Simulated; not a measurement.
**LiF: one candidate of a structure search**

Where does this trial cell of LiF go when cell and atoms are let free, and does the end survive a random kick?

Computed with an electronic-structure code (DFT PBE, scalar-relativistic, plane waves, PAW, unless a step's input says otherwise).

## Step 1: The starting structure

The structure is orthorhombic, space group Pnma (No. 62). The conventional cell has a = 4.369 Å, b = 2.848 Å, c = 4.630 Å, α = 90.00°, β = 90.00°, γ = 90.00°. Around Li (site symmetry m) lie 4 F at 1.64 to 1.81 Å. F (site symmetry m) is surrounded by 4 Li at 1.64 to 1.81 Å.

Coordinates:

```cif
data_structure
_symmetry_space_group_name_H-M 'P 1'
_symmetry_Int_Tables_number 1
_cell_length_a 4.3686
_cell_length_b 2.8476
_cell_length_c 4.6304
_cell_angle_alpha 90.000
_cell_angle_beta 90.000
_cell_angle_gamma 90.000
_cell_volume 57.60
loop_
_atom_site_label
_atom_site_type_symbol
_atom_site_fract_x
_atom_site_fract_y
_atom_site_fract_z
_atom_site_occupancy
Li1 Li 0.10000 0.25000 0.66000 1
Li2 Li 0.40000 0.75000 0.16000 1
Li3 Li 0.60000 0.25000 0.84000 1
Li4 Li 0.90000 0.75000 0.34000 1
F1 F 0.72000 0.25000 0.50500 1
F2 F 0.78000 0.75000 0.00500 1
F3 F 0.22000 0.25000 0.99500 1
F4 F 0.28000 0.75000 0.49500 1
```

A structure generator made this guess: 4-connected net, two elements alternating (Pnma, No. 62). Lengths come from tabulated atomic sizes and are only a guess.

## Step 2: Probe: one point on a coarse mesh

input.yaml

```yaml
crystal:
  lattice:
    - [4.36861607, 0.0, 0.0]
    - [0.0, 2.8475841, 0.0]
    - [0.0, 0.0, 4.63044564]
  atoms:
    - { symbol: Li, position: [0.10000002, 0.25, 0.66] }
    - { symbol: Li, position: [0.39999998, 0.75, 0.16] }
    - { symbol: Li, position: [0.60000002, 0.25, 0.84] }
    - { symbol: Li, position: [0.89999998, 0.75, 0.34] }
    - { symbol: F, position: [0.72, 0.25, 0.505] }
    - { symbol: F, position: [0.78, 0.75, 0.005] }
    - { symbol: F, position: [0.22, 0.25, 0.995] }
    - { symbol: F, position: [0.28, 0.75, 0.495] }
basis:
  ecutwfc: 420
kpoints:
  mp_grid: { grid: [4, 6, 4] }
hamiltonian:
  xc: pbe
scf:
  occupations: { method: gaussian, width: 0.1 }
  lower_state_search: "off"
output:
  forces: true
  stress: true
  eigenvalues: true
```

Started as:

```
$ dft run input.yaml --threads 1 --pin off --max-ram 2560MiB --backend cpu --events-out ev --progress --plain --runs-dir out
```

Standard output, cut to the lines that bear on the results:

```text
Warning: RAYON_NUM_THREADS=1 ignored (pool sized by the plan → 1); use --threads N
[...]
Pseudopotentials: kind: paw
Pseudopotential: Li, paw, valence charge 3, recommended cutoff 420 eV (normal), Li.paw
Pseudopotential: F, paw, valence charge 7, recommended cutoff 420 eV (normal), F.paw
Functional definition: PBE
[...]
Crystal: 8 atoms, lattice volume = 57.603 Å³
Basis set: ecut = 420 eV, 1129 PW (Γ), exchange–correlation on 60×40×64 points (8 copies of the dense FFT grid, shifted against one another)
Bands: 28, of which v1, the nominal top of the filled ones, is band 20 counted from 1 (19 counted from 0)
Symmetry: 8 space group operations
Space group: Pnma (ITA 62), of the structure as read, at distance tolerance 3.9e-5 Å
[...]
E sigma→0 (E₀):  -4061.707956 eV
Fermi energy:    7.043287 eV
[...]
--- Forces (eV/Å), atoms counted from 1 ---
  atom   1  Li    -0.00807494    -0.00000000    -0.33555184
  atom   2  Li     0.00807494     0.00000000    -0.33555184
  atom   3  Li    -0.00807494     0.00000000     0.33555184
  atom   4  Li     0.00807494    -0.00000000     0.33555184
  atom   5  F      1.52475459    -0.00000000    -1.13636558
  atom   6  F     -1.52475459     0.00000000    -1.13636558
  atom   7  F      1.52475459    -0.00000000     1.13636558
  atom   8  F     -1.52475459     0.00000000     1.13636558
[...]
--- Stress (GPa, compression-positive) ---
       30.941802       0.000000       0.000000
        0.000000      27.207646       0.000000
        0.000000       0.000000      35.724161
  P = ⅓ Tr σ = 31.2912 GPa (312.912 kbar)
--- Band table (eV; the first three rows and the last of 36) ---
[... band rows left out ...]
[...]
```

Run time: 0.85 s. Hardware: 1 thread of AMD EPYC 9R45 (Zen 5), shared host; peak memory 0.38 GiB.

Read-out: pressure 31.3 GPa, largest force 1.90 eV/Å, gap on this mesh 9.61 eV. A guess like this is first relaxed loosely on the coarse mesh.

## Step 3: Coarse relaxation

Edit input.yaml of step 2 so:

```diff
@@ -27 +27,6 @@
   eigenvalues: true
+relax:
+  adjacent_minimum: "off"
+  f_tol: 0.04
+  max_steps: 70
+  cell: { stress_tol: 0.4 }
```

Started as:

```
$ dft run input.yaml --threads 1 --pin off --max-ram 2560MiB --backend cpu --events-out ev --progress --plain --runs-dir out
```

Standard output:

```text
Warning: RAYON_NUM_THREADS=1 ignored (pool sized by the plan → 1); use --threads N
Engine: dft, x86_64-unknown-linux-gnu
[... 4 set-up lines as earlier in the session ...]
  parameter kappa = 0.804
  parameter beta = 0.06672455060314922
  exchange = pbe_x(kappa = kappa, mu = beta*pi^2/3)
  correlation = pbe_c(beta = beta)
Crystal: 8 atoms, lattice volume = 57.603 Å³
Basis set: ecut = 420 eV, 1129 PW (Γ), exchange–correlation on 60×40×64 points (8 copies of the dense FFT grid, shifted against one another)
Bands: 28, of which v1, the nominal top of the filled ones, is band 20 counted from 1 (19 counted from 0)
[... 2 set-up lines as earlier in the session ...]
k-points: 36 of 96
Non-local potential: Li, projectors of the file, l = 0: 3, l = 1: 2, l = 2: 1
Non-local potential: F, projectors of the file, l = 0: 2, l = 1: 2, l = 2: 1
PAW form: soft (Blöchl's): semilocal exchange-correlation on the pseudo side does not see the compensation charge
PAW one-centre angular grid: Li, 110 points (default); XC on 64 Gauss nodes
PAW one-centre angular grid: F, 110 points (default); XC on 64 Gauss nodes
Initial density: superposition of atomic densities (neutral atoms: chi_scale 0, normalization atom), corrected by the library's trained network
Initial wavefunctions: pseudopotential atomic-orbital guess
Functional: x = pbe(κ = 0.804, μ = 0.2195149727645171), c = pbe(β = 0.06672455060314922)
SCF iter   1: F=—  HF=-4061.708621 eV  |F-HF|=—  |Δ(HF+E_count)|=         —  Δρ=2.18e-3  dr2=2.81e-3  ethr=1.77e-3  ⟨swp⟩=5.8  Hψ=4672  notcnv=0  defer=3
preconditioner: auto → none  [insulator: Δε(μ)=9.579 eV  Ē_g=20.753 eV  σ=0.100 eV  W_gap=1.00  n_scr=10 (ndim 8)  ℏωp=27.7 eV  f_vac=0.000  D(μ)=0.00/eV (n_scr^D=0)  ε∞_Penn≈2.8]
SCF iter   2: F=—  HF=-4061.707955 eV  |F-HF|=—  |Δ(HF+E_count)|=   6.66e-4  Δρ=7.01e-4  dr2=2.43e-4  ethr=7.02e-6  ⟨swp⟩=2.7  Hψ=1781  notcnv=0  defer=5
SCF iter   3: F=—  HF=-4061.708149 eV  |F-HF|=—  |Δ(HF+E_count)|=   1.94e-4  Δρ=1.82e-4  dr2=6.62e-6  ethr=6.08e-7  ⟨swp⟩=2.0  Hψ=1319  notcnv=0  defer=5
SCF iter   4: F=—  HF=-4061.707956 eV  |F-HF|=—  |Δ(HF+E_count)|=   1.93e-4  Δρ=3.36e-5  dr2=2.00e-7  ethr=1.65e-8  ⟨swp⟩=2.0  Hψ=1463  notcnv=0  defer=5
iter 5 did not close the SCF: its close was put off for the readings that it lacked (scf_convergence_deferred on its scf_iter line)
SCF iter   5: F=-4061.707956 eV  HF=-4061.707956 eV  |F-HF|=1.40e-8  |Δ(HF+E_count)|=   6.34e-7  Δρ=5.50e-6  dr2=5.38e-9  ethr=5.00e-10  ⟨swp⟩=2.4  Hψ=1525  notcnv=0  defer=5
SCF iter   6: F=-4061.707956 eV  HF=-4061.707956 eV  |F-HF|=9.00e-11  |Δ(HF+E_count)|=   1.59e-8  Δρ=6.77e-7  dr2=1.27e-10  ethr=1.35e-11  ⟨swp⟩=4.8  Hψ=3610  notcnv=0
SCF 1 converged in 6 iterations: F = -4061.707956 eV  dr2 = 1.27e-10
relax step   1: F+E_penalty+E_count = -4061.70795639 eV  Δ(F+E_penalty+E_count) = +0.000e0 eV  max|allowed force component| = 1.525e0 eV/Å  Δτ_max = 0.0000 Å  P = +31.291 GPa  Ω = 57.603 Å³  (6 SCF iters, dr2 threshold 1.00e-7 eV, accepted)
Crystal: 8 atoms, lattice volume = 63.810 Å³
Basis set: ecut = 420 eV, 1241 PW (Γ), exchange–correlation on 60×40×64 points (8 copies of the dense FFT grid, shifted against one another)
Initial density: handed on by an earlier stage of this run
Initial wavefunctions: those handed on with the density
iter 1 solved again at ethr=1.18e-4 eV; its pass at ethr=3.10e-3 eV (dr2=4.73e-2 eV) is discarded
SCF iter   1: F=—  HF=-4062.970637 eV  |F-HF|=—  |Δ(HF+E_count)|=         —  Δρ=1.74e-2  dr2=4.66e-2  ethr=1.18e-4  ⟨swp⟩=1.2  Hψ=5127  notcnv=0
preconditioner: auto → none  [insulator: Δε(μ)=9.050 eV  Ē_g=20.117 eV  σ=0.100 eV  W_gap=1.00  n_scr=14 (ndim 8)  ℏωp=26.3 eV  f_vac=0.028  D(μ)=0.00/eV (n_scr^D=0)  ε∞_Penn≈2.7]
SCF iter   2: F=—  HF=-4062.971357 eV  |F-HF|=—  |Δ(HF+E_count)|=   7.20e-4  Δρ=7.98e-3  dr2=7.39e-3  ethr=1.17e-4  ⟨swp⟩=2.4  Hψ=1497  notcnv=0
SCF iter   3: F=—  HF=-4062.974317 eV  |F-HF|=—  |Δ(HF+E_count)|=   2.96e-3  Δρ=2.85e-3  dr2=2.08e-3  ethr=1.85e-5  ⟨swp⟩=2.1  Hψ=1428  notcnv=0
SCF iter   4: F=—  HF=-4062.974365 eV  |F-HF|=—  |Δ(HF+E_count)|=   4.78e-5  Δρ=4.79e-4  dr2=4.23e-5  ethr=5.20e-6  ⟨swp⟩=2.1  Hψ=1449  notcnv=0
SCF iter   5: F=—  HF=-4062.974601 eV  |F-HF|=—  |Δ(HF+E_count)|=   2.36e-4  Δρ=2.40e-5  dr2=1.20e-7  ethr=2.00e-9  ⟨swp⟩=3.2  Hψ=4689  notcnv=0
SCF iter   6: F=-4062.974601 eV  HF=-4062.974601 eV  |F-HF|=8.08e-9  |Δ(HF+E_count)|=   1.93e-7  Δρ=4.48e-6  dr2=3.21e-9  ethr=3.00e-10  ⟨swp⟩=1.4  Hψ=3174  notcnv=0
SCF 2 converged in 6 iterations: F = -4062.974601 eV  dr2 = 3.21e-9
relax step   2: F+E_penalty+E_count = -4062.97460085 eV  Δ(F+E_penalty+E_count) = -1.267e0 eV  max|allowed force component| = 6.976e-1 eV/Å  Δτ_max = 0.0979 Å  P = +16.764 GPa  Ω = 63.810 Å³  energy of the carried Pulay correction = -2.898e-2 eV  (6 SCF iters, dr2 threshold 8.00e-7 eV, accepted)
Crystal: 8 atoms, lattice volume = 71.434 Å³
Basis set: ecut = 420 eV, 1395 PW (Γ), exchange–correlation on 60×40×64 points (8 copies of the dense FFT grid, shifted against one another)
iter 1 solved again at ethr=1.42e-4 eV; its pass at ethr=3.10e-3 eV (dr2=5.67e-2 eV) is discarded
SCF iter   1: F=—  HF=-4063.548224 eV  |F-HF|=—  |Δ(HF+E_count)|=         —  Δρ=1.55e-2  dr2=5.44e-2  ethr=1.42e-4  ⟨swp⟩=1.2  Hψ=5296  notcnv=0
preconditioner: auto → Resta (q_TF=auto, 2.477 Å⁻¹)  ε∞=2.7  [insulator: Δε(μ)=8.272 eV  Ē_g=19.298 eV  σ=0.100 eV  W_gap=1.00  n_scr=18 (ndim 8)  ℏωp=24.9 eV  f_vac=0.073  D(μ)=0.00/eV (n_scr^D=0)  ε∞_Penn≈2.7]
SCF iter   2: F=—  HF=-4063.547060 eV  |F-HF|=—  |Δ(HF+E_count)|=   1.16e-3  Δρ=6.91e-3  dr2=1.09e-2  ethr=1.36e-4  ⟨swp⟩=2.4  Hψ=1441  notcnv=0
SCF iter   3: F=—  HF=-4063.550314 eV  |F-HF|=—  |Δ(HF+E_count)|=   3.25e-3  Δρ=2.34e-3  dr2=2.13e-3  ethr=2.72e-5  ⟨swp⟩=2.1  Hψ=1618  notcnv=0
SCF iter   4: F=—  HF=-4063.550875 eV  |F-HF|=—  |Δ(HF+E_count)|=   5.61e-4  Δρ=4.45e-4  dr2=6.97e-5  ethr=5.31e-6  ⟨swp⟩=2.0  Hψ=1439  notcnv=0
SCF iter   5: F=—  HF=-4063.552508 eV  |F-HF|=—  |Δ(HF+E_count)|=   1.63e-3  Δρ=5.06e-5  dr2=1.45e-6  ethr=1.74e-7  ⟨swp⟩=2.4  Hψ=1671  notcnv=0
SCF iter   6: F=-4063.552512 eV  HF=-4063.552512 eV  |F-HF|=5.28e-8  |Δ(HF+E_count)|=   3.33e-6  Δρ=6.67e-6  dr2=1.99e-8  ethr=2.00e-9  ⟨swp⟩=5.9  Hψ=4317  notcnv=0
SCF 3 converged in 6 iterations: F = -4063.552512 eV  dr2 = 1.99e-8
relax step   3: F+E_penalty+E_count = -4063.55251186 eV  Δ(F+E_penalty+E_count) = -5.779e-1 eV  max|allowed force component| = 2.209e-1 eV/Å  Δτ_max = 0.0842 Å  P = +3.029 GPa  Ω = 71.434 Å³  energy of the carried Pulay correction = -6.078e-2 eV  (6 SCF iters, dr2 threshold 8.00e-7 eV, accepted)
[... from here on, the SCF cycles and remarks between the steps are left out ...]
relax step   4: F+E_penalty+E_count = -4063.58297664 eV  Δ(F+E_penalty+E_count) = -3.046e-2 eV  max|allowed force component| = 1.078e-1 eV/Å  Δτ_max = 0.0301 Å  P = -0.184 GPa  Ω = 73.391 Å³  energy of the carried Pulay correction = -6.836e-2 eV  (5 SCF iters, dr2 threshold 8.00e-7 eV, accepted)
relax step   5: F+E_penalty+E_count = -4063.63127122 eV  Δ(F+E_penalty+E_count) = -4.829e-2 eV  max|allowed force component| = 9.375e-2 eV/Å  Δτ_max = 0.0812 Å  P = +0.260 GPa  Ω = 71.974 Å³  energy of the carried Pulay correction = -6.289e-2 eV  (6 SCF iters, dr2 threshold 8.00e-7 eV, accepted)
relax step   6: F+E_penalty+E_count = -4063.64529597 eV  Δ(F+E_penalty+E_count) = -1.402e-2 eV  max|allowed force component| = 1.052e-1 eV/Å  Δτ_max = 0.0186 Å  P = -0.091 GPa  Ω = 71.897 Å³  energy of the carried Pulay correction = -6.259e-2 eV  (5 SCF iters, dr2 threshold 8.00e-7 eV, accepted)
relax step   7: F+E_penalty+E_count = -4063.66256363 eV  Δ(F+E_penalty+E_count) = -1.727e-2 eV  max|allowed force component| = 1.191e-1 eV/Å  Δτ_max = 0.0200 Å  P = -0.127 GPa  Ω = 71.597 Å³  energy of the carried Pulay correction = -6.142e-2 eV  (5 SCF iters, dr2 threshold 6.92e-7 eV, accepted)
relax step   8: F+E_penalty+E_count = -4063.90585459 eV  Δ(F+E_penalty+E_count) = -2.433e-1 eV  max|allowed force component| = 2.300e-1 eV/Å  Δτ_max = 0.1949 Å  P = -0.816 GPa  Ω = 68.591 Å³  energy of the carried Pulay correction = -4.937e-2 eV  (6 SCF iters, dr2 threshold 8.00e-7 eV, accepted)
relax step   9: F+E_penalty+E_count = -4064.14558840 eV  Δ(F+E_penalty+E_count) = -2.397e-1 eV  max|allowed force component| = 1.768e-1 eV/Å  Δτ_max = 0.1950 Å  P = +0.400 GPa  Ω = 65.304 Å³  energy of the carried Pulay correction = -3.552e-2 eV  (6 SCF iters, dr2 threshold 8.00e-7 eV, accepted)
relax step  10: F+E_penalty+E_count = -4064.19499194 eV  Δ(F+E_penalty+E_count) = -4.940e-2 eV  max|allowed force component| = 5.646e-3 eV/Å  Δτ_max = 0.1112 Å  P = -0.186 GPa  Ω = 65.270 Å³  energy of the carried Pulay correction = -3.537e-2 eV  (6 SCF iters, dr2 threshold 8.00e-7 eV, accepted)
relax step  11: F+E_penalty+E_count = -4064.19816084 eV  Δ(F+E_penalty+E_count) = -3.169e-3 eV  max|allowed force component| = 2.343e-3 eV/Å  Δτ_max = 0.0037 Å  P = +0.033 GPa  Ω = 65.142 Å³  energy of the carried Pulay correction = -3.482e-2 eV  (6 SCF iters, dr2 threshold 8.00e-7 eV, accepted)
relax step  12: F+E_penalty+E_count = -4064.31072577 eV  Δ(F+E_penalty+E_count) = -1.126e-1 eV  max|allowed force component| = 3.039e-3 eV/Å  Δτ_max = 0.0000 Å  P = +2.760 GPa  Ω = 65.142 Å³  stress off target by 4.56e0 GPa  SCF on the basis re-selected at this cell (its energy is not comparable with the rows above)  (6 SCF iters)
relax step  13: F+E_penalty+E_count = -4064.32723206 eV  Δ(F+E_penalty+E_count) = -1.651e-2 eV  max|allowed force component| = 2.043e-3 eV/Å  Δτ_max = 0.0018 Å  P = +0.720 GPa  Ω = 66.882 Å³  energy of the carried Pulay correction = -8.512e-3 eV  (6 SCF iters, dr2 threshold 8.00e-7 eV, accepted)
relax step  14: F+E_penalty+E_count = -4064.32503668 eV  Δ(F+E_penalty+E_count) = +2.195e-3 eV  max|allowed force component| = 1.441e-4 eV/Å  Δτ_max = 0.0007 Å  P = +0.012 GPa  Ω = 67.543 Å³  energy of the carried Pulay correction = -1.232e-2 eV  (6 SCF iters, dr2 threshold 8.00e-7 eV, accepted)
Basis set: ecut = 420 eV, 1317 PW (Γ), exchange–correlation on 72×40×72 points (8 copies of the dense FFT grid, shifted against one another)
iter 1 solved again at ethr=7.26e-8 eV; its pass at ethr=3.10e-3 eV (dr2=2.90e-5 eV) is discarded
SCF iter   1: F=—  HF=-4064.338912 eV  |F-HF|=—  |Δ(HF+E_count)|=         —  Δρ=5.15e-4  dr2=2.61e-5  ethr=7.26e-8  ⟨swp⟩=2.6  Hψ=6529  notcnv=0
preconditioner: auto → none  [insulator: Δε(μ)=8.725 eV  Ē_g=19.730 eV  σ=0.100 eV  W_gap=1.00  n_scr=10 (ndim 8)  ℏωp=25.6 eV  f_vac=0.000  D(μ)=0.00/eV (n_scr^D=0)  ε∞_Penn≈2.7]
SCF iter   2: F=—  HF=-4064.338663 eV  |F-HF|=—  |Δ(HF+E_count)|=   2.49e-4  Δρ=2.11e-4  dr2=3.94e-6  ethr=6.52e-8  ⟨swp⟩=2.0  Hψ=1423  notcnv=0
SCF iter   3: F=—  HF=-4064.338691 eV  |F-HF|=—  |Δ(HF+E_count)|=   2.77e-5  Δρ=5.19e-5  dr2=1.99e-7  ethr=9.86e-9  ⟨swp⟩=2.6  Hψ=1611  notcnv=0
iter 4 did not close the SCF: its close was put off for the readings that it lacked (scf_convergence_deferred on its scf_iter line)
SCF iter   4: F=-4064.338692 eV  HF=-4064.338692 eV  |F-HF|=2.63e-9  |Δ(HF+E_count)|=   1.88e-6  Δρ=2.04e-6  dr2=6.92e-10  ethr=4.98e-10  ⟨swp⟩=2.0  Hψ=1584  notcnv=0
iter 5 did not close the SCF: its close was put off for the readings that it lacked (scf_convergence_deferred on its scf_iter line)
SCF iter   5: F=-4064.338692 eV  HF=-4064.338692 eV  |F-HF|=1.36e-12  |Δ(HF+E_count)|=   2.79e-9  Δρ=9.02e-8  dr2=2.40e-12  ethr=1.73e-12  ⟨swp⟩=2.0  Hψ=1575  notcnv=0
SCF iter   6: F=-4064.338692 eV  HF=-4064.338692 eV  |F-HF|=1.36e-12  |Δ(HF+E_count)|=  2.27e-12  Δρ=1.12e-8  dr2=4.52e-14  ethr=1.00e-12  ⟨swp⟩=1.0  Hψ=2160  notcnv=0
SCF 15 converged in 6 iterations: F = -4064.338692 eV  dr2 = 4.52e-14
relax step  15: F+E_penalty+E_count = -4064.33869248 eV  Δ(F+E_penalty+E_count) = -1.366e-2 eV  max|allowed force component| = 2.270e-4 eV/Å  Δτ_max = 0.0000 Å  P = +0.121 GPa  Ω = 67.543 Å³  stress off target by 2.11e-1 GPa  SCF on the basis re-selected at this cell (its energy is not comparable with the rows above)  (6 SCF iters)
basis re-selected at this cell: Δ(F+E_penalty+E_count) = -1.366e-2 eV, ΔP = +0.109 GPa vs the last step (what re-selecting the basis moved, of the pressure what is left beyond the Pulay correction that the steps carried, after the strain that the cell walked since its last selection, with what the two solves' SCF thresholds leave and, on support functions, any second-order correction that the steps lacked; it is no measure of the basis error at this ecutwfc). The dense FFT grid was sized anew with the basis: this SCF ran on 36×20×36 points, the steps before it on 32×20×36, so part of this shift can come from that change (see relax.cell in the input reference). This SCF's stress stands 2.11e-1 GPa from its target on what of the cell is left free (relax.cell.stress_tol is 4.00e-1 GPa) and its largest allowed force component is 2.27e-4 eV/Å (relax.f_tol is 4.00e-2 eV/Å): within both
SCF converged after 6 iterations
Free energy (F): -4064.338692 eV
Harris-Foulkes:  -4064.338692 eV  (|F-HF|=1.36e-12)
Internal energy: -4064.338692 eV  (E = F + TS)
E sigma→0 (E₀):  -4064.338692 eV
Fermi energy:    5.198598 eV
--- Per-component energies (eV) ---
  E_band       = -480.929675
  E_kinetic    = 920.832689
  E_local      = -2605.214341  (includes V_loc(G=0)·N_el)
  E_nonlocal   = 161.269403
  E_hartree    = 914.384702
  E_xc         = -366.912375
  E_vxc        = -470.609705  (∫ρ·V_xc dr)
  E_paw        = -886.958529  (= ΣΔE_a)
  E_vpaw       = -315.985685  (= ΣTr[D̂ρ^β])
  E_aug_tail   = 0.008550  (compensation charges beyond the density's cutoff)
  E_ewald      = -2201.748792
  E_smearing   = -0.000000  (= −TS)
  E_closure    = -0.000000  (closes the sum)
  Σ components = -4064.338692   (vs F -4064.338692, Δ=0.00e0)
--- Forces (eV/Å), atoms counted from 1 ---
  atom   1  Li    -0.00003847     0.00000000    -0.00011792
  atom   2  Li     0.00003847     0.00000000    -0.00011792
  atom   3  Li    -0.00003847     0.00000000     0.00011792
  atom   4  Li     0.00003847     0.00000000     0.00011792
  atom   5  F      0.00003735     0.00000000     0.00022697
  atom   6  F     -0.00003735     0.00000000     0.00022697
  atom   7  F      0.00003735     0.00000000    -0.00022697
  atom   8  F     -0.00003735     0.00000000    -0.00022697
  max |Σ_I F_I| component: 6.78e-21 eV/Å
--- Stress (GPa, compression-positive) ---
        0.211381       0.000000       0.000000
        0.000000       0.001083       0.000000
        0.000000       0.000000       0.150606
  P = ⅓ Tr σ = 0.1210 GPa (1.210 kbar)
--- Band table (eV; the first three rows and the last of 36) ---
  k-point 0: bands = ["-40.3738", "-40.3309", "-40.2954", "-40.2650", "-19.1360", "-18.8132", "-18.6960", "-18.4832", "-1.7020", "-1.6477", "-1.5001", "-0.9376", "-0.0585", "0.1899", "0.5559", "0.5578", "0.6738", "0.6786", "0.8336", "0.8371", "9.5600", "11.3852", "11.7505", "15.5384", "16.0803", "16.6653", "16.7270", "17.6887"]
  k-point 1: bands = ["-40.3675", "-40.3372", "-40.2909", "-40.2694", "-19.0799", "-18.7718", "-18.7615", "-18.5255", "-1.6266", "-1.3984", "-1.1560", "-1.1105", "0.0326", "0.2182", "0.3075", "0.4936", "0.5352", "0.5416", "0.6077", "0.8172", "9.9403", "11.4799", "12.0292", "15.1680", "15.7662", "16.5480", "17.1690", "18.3448"]
  k-point 2: bands = ["-40.3524", "-40.3524", "-40.2802", "-40.2802", "-18.9350", "-18.9350", "-18.6396", "-18.6396", "-1.4092", "-1.4092", "-0.6735", "-0.6735", "-0.3475", "-0.3475", "0.2675", "0.2675", "0.4684", "0.4684", "0.7222", "0.7222", "10.7643", "10.7643", "13.5383", "13.5383", "16.2155", "16.2155", "18.1718", "18.1718"]
  k-point 35: bands = ["-40.2982", "-40.2982", "-40.2982", "-40.2982", "-18.5918", "-18.5918", "-18.5918", "-18.5918", "-1.8581", "-1.8581", "-1.8581", "-1.8581", "-0.0448", "-0.0448", "-0.0448", "-0.0448", "0.2472", "0.2472", "0.2472", "0.2472", "13.1909", "13.1909", "13.1909", "13.1909", "16.8034", "16.8034", "16.8034", "16.8034"]
--- Relaxed structure (13 steps of the walk, 13 accepted, 2 SCFs on fresh bases) ---
  F+E_penalty+E_count = -4064.33869248 eV   max|allowed force component| = 2.270e-4 eV/Å   (the final SCF, on the basis selected at the relaxed cell)
  cell:  # Å, volume = 67.5426 Å³
    - [4.872186573369427, 0.0, 0.0]
    - [0.0, 2.8312496779833394, 0.0]
    - [0.0, 0.0, 4.896387307159303]
  atoms:
    - { symbol: Li, position: [8.320169406766062e-6, 0.25, 0.7500075430101201] }
    - { symbol: Li, position: [0.4999916798305931, 0.75, 0.25000754301012007] }
    - { symbol: Li, position: [0.5000083201694068, 0.25, 0.7499924569898799] }
    - { symbol: Li, position: [0.9999916798305931, 0.75, 0.24999245698987999] }
    - { symbol: F, position: [0.7499966477462756, 0.25, 0.4167300659725481] }
    - { symbol: F, position: [0.7500033522537243, 0.75, -0.0832699340274519] }
    - { symbol: F, position: [0.2499966477462757, 0.25, 1.0832699340274519] }
    - { symbol: F, position: [0.2500033522537243, 0.75, 0.5832699340274521] }
```

Run time: 14 s. Hardware: 1 thread of AMD EPYC 9R45 (Zen 5), shared host; peak memory 0.42 GiB.

Step by step:

| step | E - E(step 1) (eV/cell) | largest force component (eV/Å) | pressure (GPa) | volume (Å³) |
| --- | --- | --- | --- | --- |
| 1 | 0.0000 | 1.5248 | 31.29 | 57.60 |
| 2 | -1.2666 | 0.6976 | 16.76 | 63.81 |
| 3 | -1.8446 | 0.2209 | 3.03 | 71.43 |
| 4 | -1.8750 | 0.1078 | -0.18 | 73.39 |
| 5 | -1.9233 | 0.0938 | 0.26 | 71.97 |
| 6 | -1.9373 | 0.1052 | -0.09 | 71.90 |
| 7 | -1.9546 | 0.1191 | -0.13 | 71.60 |
| 8 | -2.1979 | 0.2300 | -0.82 | 68.59 |
| 9 | -2.4376 | 0.1768 | 0.40 | 65.30 |
| 10 | -2.4870 | 0.0056 | -0.19 | 65.27 |
| 11 | -2.4902 | 0.0023 | 0.03 | 65.14 |
| 12 | -2.6028 | 0.0030 | 2.76 | 65.14 |
| 13 | -2.6193 | 0.0020 | 0.72 | 66.88 |
| 14 | -2.6171 | 0.0001 | 0.01 | 67.54 |
| 15 | -2.6307 | 0.0002 | 0.12 | 67.54 |

Step 1 is the start. Steps 12, 15 each repeat the geometry before them on a plane-wave basis chosen anew, so the energy can jump there without any move. The walk judges its steps with a correction for the finite basis (Pulay term) that this column leaves out, so accepted steps can climb here and lower ones be refused.

|  | before | after | change |
| --- | --- | --- | --- |
| a (Å) | 4.369 | 4.872 | +11.5 % |
| b (Å) | 2.848 | 2.831 | -0.6 % |
| c (Å) | 4.630 | 4.896 | +5.7 % |
| volume (Å³/atom) | 7.20 | 8.44 | +17.3 % |
| shortest distance (Å) | 1.637 | 2.036 | +24.4 % |
| space group (0.01 Å) | Pnma | P6_3/mmc | changed |

(Continued in part 2 of 3.)
